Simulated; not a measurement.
A first try at a single point in a Gaussian basis of CH₅BO₂Si, SMILES O=C[SiH2]BO, using the program's Python interface.

Contents of `ch5bo2si.xyz`:
```text
10

O    -1.75030   -0.69700    1.37800
C    -1.79120   -0.16160    0.25010
Si   -0.32470    0.73640   -0.36160
B     1.29260   -0.47170   -0.39870
O     1.66780   -1.14680    0.81170
H    -2.65890   -0.22910   -0.39000
H     0.03440    1.85510    0.56300
H    -0.50280    1.27020   -1.70750
H     1.77170   -0.68330   -1.37570
H     4.94780   -1.10094    2.60832
```

`energy.py`
```python
import dft

BASIS = "def2-SVP"
XC = "B3LYP"


def main() -> None:
    mol = dft.Crystal.molecule_from_extxyz("ch5bo2si.xyz")

    calculation = mol.calculation().basis(gaussian=BASIS).functional(XC)
    print(calculation.to_yaml())
    trace = []
    res = calculation.session().plan().execute(on_event=trace.append)
    summary = res.report
    for event in trace:
        if event["event"] == "mean_field_evaluation" and event["data"]["evaluation"] <= 25:
            print("pass {evaluation:3d}  E = {energy_ev:.6f} eV  gradient {gradient_ev:.1e}".format(**event["data"]))

    print(f"E = {summary['free_energy_ev']:.6f} eV = {summary['free_energy_ev'] / 27.211386246:.7f} Ha")
    print("converged:", summary["converged"], " doubts:", summary["published_state_doubts"] or "none")


if __name__ == "__main__":
    main()
```

`python energy.py` gives:
```text
crystal:
  periodic: [false, false, false]
  atoms:
    - { symbol: O, position_ang: [-1.7503, -0.697, 1.378] }
    - { symbol: C, position_ang: [-1.7912, -0.1616, 0.2501] }
    - { symbol: Si, position_ang: [-0.3247, 0.7364, -0.3616] }
    - { symbol: B, position_ang: [1.2926, -0.4717, -0.3987] }
    - { symbol: O, position_ang: [1.6678, -1.1468, 0.8117] }
    - { symbol: H, position_ang: [-2.6589, -0.2291, -0.39] }
    - { symbol: H, position_ang: [0.0344, 1.8551, 0.563] }
    - { symbol: H, position_ang: [-0.5028, 1.2702, -1.7075] }
    - { symbol: H, position_ang: [1.7717, -0.6833, -1.3757] }
    - { symbol: H, position_ang: [4.9478, -1.10094, 2.60832] }
basis:
  gaussian:
    orbitals: def2-SVP
hamiltonian:
  xc: b3lyp

pass   1  E = -13737.535445 eV  gradient 6.7e+01
pass   2  E = -13629.260437 eV  gradient 1.9e+02
pass   3  E = -13722.064341 eV  gradient 7.9e+01
pass   4  E = -13736.011881 eV  gradient 6.6e+01
pass   5  E = -13749.853366 eV  gradient 1.4e+01
pass   6  E = -13752.489285 eV  gradient 8.9e+00
pass   7  E = -13752.938712 eV  gradient 1.2e+00
pass   8  E = -13752.976903 eV  gradient 4.3e-01
pass   9  E = -13752.978055 eV  gradient 9.0e-03
pass  10  E = -13753.009835 eV  gradient 1.5e-01
pass  11  E = -13753.009887 eV  gradient 8.5e-05
pass  12  E = -13753.009887 eV  gradient 8.7e-05
E = -13753.010196 eV = -505.4138026 Ha
converged: True  doubts: none
```

No error stopped it. What is wrong with the input all the same?

The fault: one atom is pulled far from the rest. Mended:

```diff
--- ch5bo2si.xyz
+++ ch5bo2si.xyz
@@ -12 +12 @@
-H     4.94780   -1.10094    2.60832
+H     2.34450   -0.52340    1.23380
```

With that change:

```console
$ python energy.py
crystal:
  periodic: [false, false, false]
  atoms:
    - { symbol: O, position_ang: [-1.7503, -0.697, 1.378] }
    - { symbol: C, position_ang: [-1.7912, -0.1616, 0.2501] }
    - { symbol: Si, position_ang: [-0.3247, 0.7364, -0.3616] }
    - { symbol: B, position_ang: [1.2926, -0.4717, -0.3987] }
    - { symbol: O, position_ang: [1.6678, -1.1468, 0.8117] }
    - { symbol: H, position_ang: [-2.6589, -0.2291, -0.39] }
    - { symbol: H, position_ang: [0.0344, 1.8551, 0.563] }
    - { symbol: H, position_ang: [-0.5028, 1.2702, -1.7075] }
    - { symbol: H, position_ang: [1.7717, -0.6833, -1.3757] }
    - { symbol: H, position_ang: [2.3445, -0.5234, 1.2338] }
basis:
  gaussian:
    orbitals: def2-SVP
hamiltonian:
  xc: b3lyp

pass   1  E = -13752.809791 eV  gradient 5.6e+01
pass   2  E = -13733.303653 eV  gradient 1.1e+02
pass   3  E = -13758.062858 eV  gradient 1.8e+01
pass   4  E = -13758.593449 eV  gradient 1.0e+01
pass   5  E = -13758.763662 eV  gradient 2.6e+00
pass   6  E = -13758.777895 eV  gradient 5.4e-01
pass   7  E = -13758.778638 eV  gradient 1.2e-01
pass   8  E = -13758.778264 eV  gradient 1.2e-01
pass   9  E = -13758.778297 eV  gradient 3.7e-02
pass  10  E = -13758.810056 eV  gradient 1.6e-01
pass  11  E = -13758.810105 eV  gradient 4.6e-02
pass  12  E = -13758.810109 eV  gradient 7.3e-03
pass  13  E = -13758.810110 eV  gradient 1.2e-03
pass  14  E = -13758.810110 eV  gradient 3.3e-04
pass  15  E = -13758.810110 eV  gradient 3.3e-04
pass  16  E = -13758.810110 eV  gradient 5.8e-05
pass  17  E = -13758.810110 eV  gradient 5.8e-05
E = -13758.810352 eV = -505.6269544 Ha
converged: True  doubts: none
```

Total energies depend on the basis set; only differences at equal settings carry meaning. The geometry is a force-field or estimated start, not a minimum of this method, and the basis set is short of its limit. b3lyp holds the VWN-RPA fit, as in Gaussian; the form of ORCA and Turbomole is b3lyp5. Early passes use coarser integrals and grids, so their energies can't be compared with the last. It ran for 3.4 s on 1 thread of Arm Neoverse V1, on a shared host, peak memory 0.23 GiB.
